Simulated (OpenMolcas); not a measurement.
# RbLi (SMILES [Li][Rb]), step by step

Aim: a series of 9 runs (UHF/def2-TZVPP, CASSCF(2,2)/def2-TZVPP, CASPT2(2,2)/def2-TZVPP, CASPT2[IPEA 0](2,2)/def2-TZVPP, SC-NEVPT2(2,2)/def2-TZVPP, PC-NEVPT2(2,2)/def2-TZVPP, MC-PDFT[tPBE](2,2)/def2-TZVPP, MC-PDFT[ftPBE](2,2)/def2-TZVPP, and more) of RbLi. 

The calculation is run with OpenMolcas 26.06.

**1. The system as given**

The species is RbLi (2 atoms), meant as a singlet with charge 0. SMILES: `[Li][Rb]`. The Li1–Rb2 distance was set to 4.086 Å, away from the relaxed value.

Bond lengths: Li1–Rb2 4.086 Å.

**2. A single-point energy at UHF/def2-TZVPP (core potential) (run 1)**

step1.input reads:

```
>>> EXPORT MOLCAS_PRINT=2

&GATEWAY
  BASLIB=$CurrDir
  BASISSET
  Li.def2-TZVPP....
  Li1 0.000000 0.000000 -0.734370 angstrom
  End of Basis
  BASISSET
  Rb.def2-TZVPP....
  Rb2 0.000000 0.000000 3.351730 angstrom
  End of Basis

&SEWARD

&SCF
  UHF
  SCRAMBLE=0.25
  PRORBITALS=1
```

The basis set def2-TZVPP is read from a file made from the Basis Set Exchange's data (not shown).

Command:

```console
$ export MOLCAS_MEM=1860
$ pymolcas step1.input > step1.log
```

The program printed, shortened:

```text
--- Start Module: gateway ---
[...]
--- Stop Module: gateway /rc=_RC_ALL_IS_WELL_ ---
--- Start Module: seward ---
[...]
      Basis functions           59
--- Stop Module: seward /rc=_RC_ALL_IS_WELL_ ---
--- Start Module: scf ---
[...]
       Convergence after  34 Iterations
[...]
::    Total SCF energy                                -31.2379084364
[...]
      Total spin, S                                     0.4494109783
[...]
      Total electronic charge=   12.000000
      Total            charge=   -0.000000
[...]
      Dipole Moment (debye):
      Origin of the operator (angstrom)=    0.0000    0.0000    3.0399
                   X= -2.3007E-04               Y=  2.2672E-04               Z=  2.7589E+00           Total=  2.7589E+00
      Quadrupole Moment (debye*angstrom):
[...]
--- Stop Module: scf /rc=_RC_ALL_IS_WELL_ ---
[...]
```

It took 3.9 s on 1 thread of Arm Neoverse V1, shared host; peak memory 0.39 GiB.

**3. A single-point energy at CASSCF(2,2)/def2-TZVPP (core potential) (run 2)**

step2.input reads:

```
&GATEWAY
BasLib = $CurrDir
BasisSet
Li.def2-TZVPP....
Li1 0.000000 0.000000 -0.734370 angstrom
End of Basis
BasisSet
Rb.def2-TZVPP....
Rb2 0.000000 0.000000 3.351730 angstrom
End of Basis
&SEWARD
&RASSCF
FileOrb = $CurrDir/step1.UnaOrb
Spin = 1
Nactel = 2 0 0
Inactive = 5
Ras2 = 2
OrbListing = Nothing
OrbAppear = Compact
```

The basis set def2-TZVPP is read from a file made from the Basis Set Exchange's data (not shown).

Command:

```console
$ export MOLCAS_MEM=1860
$ pymolcas step2.input > step2.log
```

The program printed, shortened:

```text
--- Start Module: gateway ---
[...]
--- Stop Module: gateway /rc=_RC_ALL_IS_WELL_ ---
--- Start Module: seward ---
[...]
      Basis functions           59
--- Stop Module: seward /rc=_RC_ALL_IS_WELL_ ---
--- Start Module: rasscf ---
[...]
      Number of active orbitals                  2
[...]
      Spin quantum number                      0.0
[...]
      Active orbitals                            2
[...]
      Number of CSFs                             3
[...]
      Number of root(s) required                 1
[...]
      Convergence after 23 iterations
[...]
      printout of CI-coefficients larger than  0.05 for root  1
      energy=     -31.244269
      conf/sym  11     Coeff  Weight
             1  20   0.95134 0.90504
             3  02  -0.30815 0.09496
      Natural orbitals and occupation numbers for root  1
      sym 1:   1.810086   0.189914
      ************************************************************************************************************************
      *                                                    Final results                                                     *
[...]
::    RASSCF root number  1 Total energy:    -31.24426892
[...]
      Total electronic charge=   12.000000
      Total            charge=   -0.000000
[...]
      Dipole Moment (debye):
      Origin of the operator (angstrom)=    0.0000    0.0000    3.0399
                   X= -3.1832E-05               Y=  3.0569E-05               Z=  3.4721E+00           Total=  3.4721E+00
      Quadrupole Moment (debye*angstrom):
[...]
--- Stop Module: rasscf /rc=_RC_ALL_IS_WELL_ ---
[...]
```

Run time: 3.3 s. Hardware: 1 thread of Arm Neoverse V1, shared host; peak memory 0.39 GiB.

Run 3 isn't shown in full; the table further down has it.

**4. The energy at CASPT2[IPEA 0](2,2)/def2-TZVPP (core potential) (run 4)**

step4.inp reads:

```
* LiRb CASPT2
&GATEWAY
BASLIB=$CurrDir
BASISSET
Li.def2-TZVPP....
Li1 0.000000 0.000000 -0.734370 angstrom
End of Basis
BASISSET
Rb.def2-TZVPP....
Rb2 0.000000 0.000000 3.351730 angstrom
End of Basis
&SEWARD
&RASSCF
FILEORB=$CurrDir/step2.RasOrb
SPIN=1
NACTEL=2 0 0
INACTIVE=5
RAS2=2
ORBLISTING=Nothing
ORBAPPEAR=Compact
&CASPT2
IPEA=0
IMAGINARY=0.1
FROZEN=0
```

The basis set def2-TZVPP is read from a file made from the Basis Set Exchange's data (not shown).

Command:

```console
$ export MOLCAS_MEM=1860
$ pymolcas step4.inp > step4.log
```

The program printed, shortened:

```text
--- Start Module: gateway ---
[...]
--- Stop Module: gateway /rc=_RC_ALL_IS_WELL_ ---
[...]
      Basis functions           59
[...]
--- Start Module: rasscf ---
[...]
      Number of active orbitals                  2
[...]
      Spin quantum number                      0.0
[...]
      Active orbitals                            2
[...]
      Number of CSFs                             3
[...]
      Number of root(s) required                 1
[...]
      Convergence after  4 iterations
[...]
      printout of CI-coefficients larger than  0.05 for root  1
      energy=     -31.244269
      conf/sym  11     Coeff  Weight
             1  20   0.95134 0.90505
             3  02  -0.30814 0.09495
      Natural orbitals and occupation numbers for root  1
      sym 1:   1.810094   0.189906
      ************************************************************************************************************************
      *                                                    Final results                                                     *
[...]
::    RASSCF root number  1 Total energy:    -31.24426892
[...]
      Total electronic charge=   12.000000
      Total            charge=   -0.000000
[...]
      Dipole Moment (debye):
      Origin of the operator (angstrom)=    0.0000    0.0000    3.0399
                   X= -2.8764E-05               Y=  2.7618E-05               Z=  3.4718E+00           Total=  3.4718E+00
      Quadrupole Moment (debye*angstrom):
[...]
--- Stop Module: rasscf /rc=_RC_ALL_IS_WELL_ ---
--- Start Module: caspt2 ---
[...]
 ###    WARNING: User changed nr of frozen orbitals.                         ###
 ###############################################################################
[...]
      E2 (Variational):          -0.1344864312
      Total energy:             -31.3787553546
[...]
      Reference weight:           0.95138
[...]
::    CASPT2 Root  1     Total energy:    -31.37875535
[...]
--- Stop Module: caspt2 /rc=_RC_ALL_IS_WELL_ ---
[...]
```

Wall time 2.4 s (1 thread of Arm Neoverse V1, shared host); peak memory 0.39 GiB.

Runs 5 to 8 aren't shown in full; the table further down has their settings and results.

**5. A single-point energy at MRCI(2,2)/def2-TZVPP (core potential) (run 9)**

step9.input reads:

```
&GATEWAY
 BasLib=$CurrDir
 BasisSet
 Li.def2-TZVPP....
 Li1 0.000000 0.000000 -0.734370 angstrom
 End of Basis
 BasisSet
 Rb.def2-TZVPP....
 Rb2 0.000000 0.000000 3.351730 angstrom
 End of Basis

&SEWARD

&RASSCF
 FileOrb=$CurrDir/step2.RasOrb
 Spin=1
 Nactel=2 0 0
 Inactive=5
 Ras2=2
 OrbListing=Nothing
 OrbAppear=Compact

&MOTRA
 LumOrb
 Frozen=0

&GUGA
 Electrons=12
 Spin=1
 Inactive=5
 Active=2
 CIAll=1

&MRCI
 SDCI
```

The basis set def2-TZVPP is read from a file made from the Basis Set Exchange's data (not shown).

Command:

```console
$ export MOLCAS_MEM=1860
$ pymolcas step9.input > step9.log
```

The program printed, shortened:

```text
--- Start Module: gateway ---
[...]
--- Stop Module: gateway /rc=_RC_ALL_IS_WELL_ ---
[...]
      Basis functions           59
[...]
      Number of active orbitals                  2
[...]
      Spin quantum number                      0.0
[...]
      Active orbitals                            2
[...]
      Number of CSFs                             3
[...]
      Number of root(s) required                 1
[...]
      Convergence after  4 iterations
[...]
      printout of CI-coefficients larger than  0.05 for root  1
      energy=     -31.244269
      conf/sym  11     Coeff  Weight
             1  20   0.95134 0.90505
             3  02  -0.30814 0.09495
      Natural orbitals and occupation numbers for root  1
      sym 1:   1.810094   0.189906
      ************************************************************************************************************************
      *                                                    Final results                                                     *
[...]
::    RASSCF root number  1 Total energy:    -31.24426892
[...]
      Dipole Moment (debye):
      Origin of the operator (angstrom)=    0.0000    0.0000    3.0399
                   X= -2.8764E-05               Y=  2.7618E-05               Z=  3.4718E+00           Total=  3.4718E+00
      Quadrupole Moment (debye*angstrom):
[...]
      *** WARNING: Default frozen orbitals is overwritten by user input.
      *** Default values:   1
[...]
--- Start Module: guga ---
[...]
--- Stop Module: guga /rc=_RC_ALL_IS_WELL_ ---
--- Start Module: mrci ---
[...]
       (But an ACPF correction will be computed)
       USE THE DEFAULT ACPF G-VALUE GFAC=  0.16666666666666666
[...]
                      CI ENERGY:   -31.38903931
[...]
                ACPF CORRECTION:    -0.00729558
[...]
      Total electronic charge=   12.000000
      Total            charge=    0.000000
[...]
     ACPF CORRECTION:     -0.00729558
[...]
  CI State   1     Total energy:    -31.38903931     QDav:     -0.00884383     QACPF:     -0.00729558
[...]
--- Stop Module: mrci /rc=_RC_ALL_IS_WELL_ ---
[...]
```

Run time: 5.1 s. Hardware: 1 thread of Arm Neoverse V1, shared host; peak memory 0.39 GiB.

**6. The series**

| run | level | scramble | active rule | energy (Eh) | dipole moment (D) of the reference | wall time |
| --- | --- | --- | --- | --- | --- | --- |
| 1 | UHF/def2-TZVPP (core potential) | 0.25 | – | -31.237908 | 2.76 | 3.9 s |
| 2 | CASSCF(2,2)/def2-TZVPP (core potential) | – | uhf natural orbitals | -31.244269 | 3.47 | 3.3 s |
| 3 | CASPT2(2,2)/def2-TZVPP (core potential) | – | uhf natural orbitals | -31.377197 | 3.47 | 2.3 s |
| 4 | CASPT2[IPEA 0](2,2)/def2-TZVPP (core potential) | – | uhf natural orbitals | -31.378755 | 3.47 | 2.4 s |
| 5 | SC-NEVPT2(2,2)/def2-TZVPP (core potential) | – | uhf natural orbitals | -31.375852 | 3.47 | 2.2 s |
| 6 | PC-NEVPT2(2,2)/def2-TZVPP (core potential) | – | uhf natural orbitals | -31.375853 | 3.47 | 2.2 s |
| 7 | MC-PDFT[tPBE](2,2)/def2-TZVPP (core potential) | – | uhf natural orbitals | -31.562192 | 3.47 | 2.5 s |
| 8 | MC-PDFT[ftPBE](2,2)/def2-TZVPP (core potential) | – | uhf natural orbitals | -31.576387 | 3.47 | 2.5 s |
| 9 | MRCI(2,2)/def2-TZVPP (core potential) | – | uhf natural orbitals | -31.389039 | 3.47 | 5.1 s |

**7. Summary of results**

| quantity | value |
| --- | --- |
| run 9, MRCI(2,2)/def2-TZVPP: total energy | -31.38904 Eh |
| run 9, MRCI(2,2)/def2-TZVPP: dipole moment (CASSCF density) | 3.47 D |

Below the UHF energy at the same shape and in the same basis (def2-TZVPP): CASSCF(2,2) -6.4 mEh; CASPT2(2,2) -139.3 mEh; CASPT2[IPEA 0](2,2) -140.8 mEh; SC-NEVPT2(2,2) -137.9 mEh; PC-NEVPT2(2,2) -137.9 mEh; MRCI(2,2) -151.1 mEh. Active-space methods hold only the correlation inside their space unless a perturbation or CI step follows. Spin contamination of the reference: run 1 ⟨S²⟩ = 0.65. Where it is this large, the reference is a mixture of spin states, and values that rest on it are in doubt. All runs together took 27 s, the longest 5.1 s.
